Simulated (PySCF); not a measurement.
**CH3F3Si (methyltrifluorosilane): levels of theory compared**

Wanted: a comparison of 3 runs (HF/STO-3G, B3LYP/6-31G*, SCS-MP2/6-31G*) of CH3F3Si (methyltrifluorosilane). The job is set up through a Python script.

Program for the calculation: PySCF 2.14.0.

1 further run of the same task is left out (set aside as unsound or not needed).

## (1) Starting point

The species is CH3F3Si (8 atoms), meant as a singlet with charge 0. As SMILES, `C[Si](F)(F)F`. The coordinates come from a PBE0-D4/def2-TZVP relaxation.

Bond lengths: C1–Si2 1.828 Å, Si2–F3 1.579 Å, Si2–F4 1.579 Å, Si2–F5 1.579 Å, C1–H6 1.092 Å, C1–H7 1.092 Å, C1–H8 1.092 Å. Some angles: C1–Si2–F3 111.8°, C1–Si2–F4 111.8°, C1–Si2–F5 111.8°, F3–Si2–F4 107.1°, F3–Si2–F5 107.1°, F4–Si2–F5 107.1°, Si2–C1–H6 110.5°, Si2–C1–H7 110.5°, Si2–C1–H8 110.5°, H6–C1–H7 108.4°.

## (2) A single-point energy at HF/STO-3G (run 1)

File run.py:

```python
# C[Si](F)(F)F
from pyscf import gto, scf

system = gto.M(
    atom='''
C     -1.521796    -0.345253     0.990216
Si     1.328100     0.267396    -0.862471
F      3.729186    -1.034058     0.338639
F      1.076010    -0.761560    -3.651707
F      1.916182     3.186078    -1.054089
H     -1.893884    -2.371984     1.095096
H     -1.304478     0.377756     2.910367
H     -3.155465     0.573910     0.128312
''',
    spin=0,
    unit='bohr',
    max_memory=1860,
    verbose=3,
    basis='sto-3g',
    charge=0,
)

mf = scf.RHF(system)
mf.conv_tol = 1e-10
mf.kernel()
if not mf.converged:
    mf = mf.newton().run(mf.mo_coeff, mf.mo_occ)

energy = mf.e_tot
print(f'total energy: {energy:.8f} hartree')
```

On the command line:

```
$ OMP_NUM_THREADS=1 python run.py
```

The program printed:

```text
converged SCF energy = -618.95980728505
total energy: -618.95980729 hartree
```

It took 0.84 s on 1 thread of Intel Xeon Platinum 8259CL at 2.50GHz (Skylake/Cascade Lake), shared host; peak memory 0.1 GiB.

## (3) A single-point energy at B3LYP/6-31G(d) (spherical functions) (run 2)

File start.xyz:

```xyz
8
CH3F3Si
C     -0.805300    -0.182700     0.524000
Si     0.702800     0.141500    -0.456400
F      1.973400    -0.547200     0.179200
F      0.569400    -0.403000    -1.932400
F      1.014000     1.686000    -0.557800
H     -1.002200    -1.255200     0.579500
H     -0.690300     0.199900     1.540100
H     -1.669800     0.303700     0.067900
```

File input.py:

```python
from pyscf import gto, dft

mol = gto.Mole()
mol.atom = 'start.xyz'
mol.max_memory = 1860
mol.charge = 0
mol.spin = 0
mol.verbose = 3
mol.basis = '6-31g*'
mol.build()

ks = dft.RKS(mol)
ks.xc = 'b3lyp'
ks.conv_tol = 1e-10
ks.grids.level = 5
ks.kernel()
if not ks.converged:
    ks = ks.newton().run(ks.mo_coeff, ks.mo_occ)

etot = ks.e_tot
print('E(%s) = %.9f' % ('B3LYP', etot))
```

On the command line:

```
$ OMP_NUM_THREADS=1 python input.py
```

The program printed:

```text
converged SCF energy = -629.131945006985
E(B3LYP) = -629.131945007
```

Run time: 17 s. Hardware: 1 thread of Intel Xeon Platinum 8259CL at 2.50GHz (Skylake/Cascade Lake), shared host; peak memory 0.41 GiB.

## (4) The energy at SCS-MP2/6-31G(d) (spherical functions) (run 3)

File job.py:

```python
from pyscf import gto, mp

molecule = gto.Mole()
molecule.atom = [
    ('C', (-0.805300, -0.182700, 0.524000)),
    ('Si', (0.702800, 0.141500, -0.456400)),
    ('F', (1.973400, -0.547200, 0.179200)),
    ('F', (0.569400, -0.403000, -1.932400)),
    ('F', (1.014000, 1.686000, -0.557800)),
    ('H', (-1.002200, -1.255200, 0.579500)),
    ('H', (-0.690300, 0.199900, 1.540100)),
    ('H', (-1.669800, 0.303700, 0.067900)),
]
molecule.basis = '6-31g*'
molecule.max_memory = 1860
molecule.verbose = 4
molecule.build()

mf = molecule.RHF()
mf.conv_tol = 1e-10
mf.kernel()
if not mf.converged:
    mf = mf.newton().run(mf.mo_coeff, mf.mo_occ)

pt = mp.MP2(mf, frozen=9).run()
energy = mf.e_tot + 1.2 * pt.e_corr_os + pt.e_corr_ss / 3
print(f'total energy: {energy:.8f} hartree')
```

On the command line:

```
$ OMP_NUM_THREADS=1 python job.py
```

The program printed:

```text
PySCF version 2.14.0

[... 62 lines left out ...]
converged SCF energy = -627.068016201919
[... 1 line left out ...]
******** <class 'pyscf.mp.mp2.RMP2'> ********
nocc = 16, nmo = 71
frozen orbitals 9
E(RMP2) = -627.789940547661  E_corr = -0.721924345741993
E(SCS-RMP2) = -627.765078180523  E_corr = -0.697061978603974
E_corr(same-spin) = -0.195285272638173
E_corr(oppo-spin) = -0.526639073103819
total energy: -627.76507818 hartree
```

Wall time 2.3 s (1 thread of Intel Xeon Platinum 8259CL at 2.50GHz (Skylake/Cascade Lake), shared host); peak memory 0.19 GiB.

## (5) The series

```
run                                 level  integration grid  frozen core orbitals  energy (Eh)  dipole moment (D) of the reference  HOMO energy (eV)  LUMO energy (eV)  wall time
  1                             HF/STO-3G                 –                     –  -618.959807                                1.51            -10.45             12.94     0.84 s
  2    B3LYP/6-31G* (spherical functions)                 5                     –  -629.131945                                2.30             -9.91              1.37       17 s
  3  SCS-MP2/6-31G* (spherical functions)                 –                     9  -627.765078                                2.47            -14.12              5.07      2.3 s
```

## (6) Outcome

| quantity | value |
| --- | --- |
| run 3: total energy | -627.76508 Eh |
| run 3: dipole moment (Hartree–Fock density) | 2.47 D |
| run 3: HOMO energy (Hartree–Fock orbitals) | -14.12 eV |
| run 3: LUMO energy (Hartree–Fock orbitals) | 5.07 eV |
| run 3: HOMO–LUMO gap (Hartree–Fock orbitals) | 19.19 eV |
| run 3: correlation energy (9 core orbitals frozen) | -697.1 mEh |

**Reading.** In run 1 the basis is minimal, so the values are rough. All runs together took 20 s, the longest 17 s.
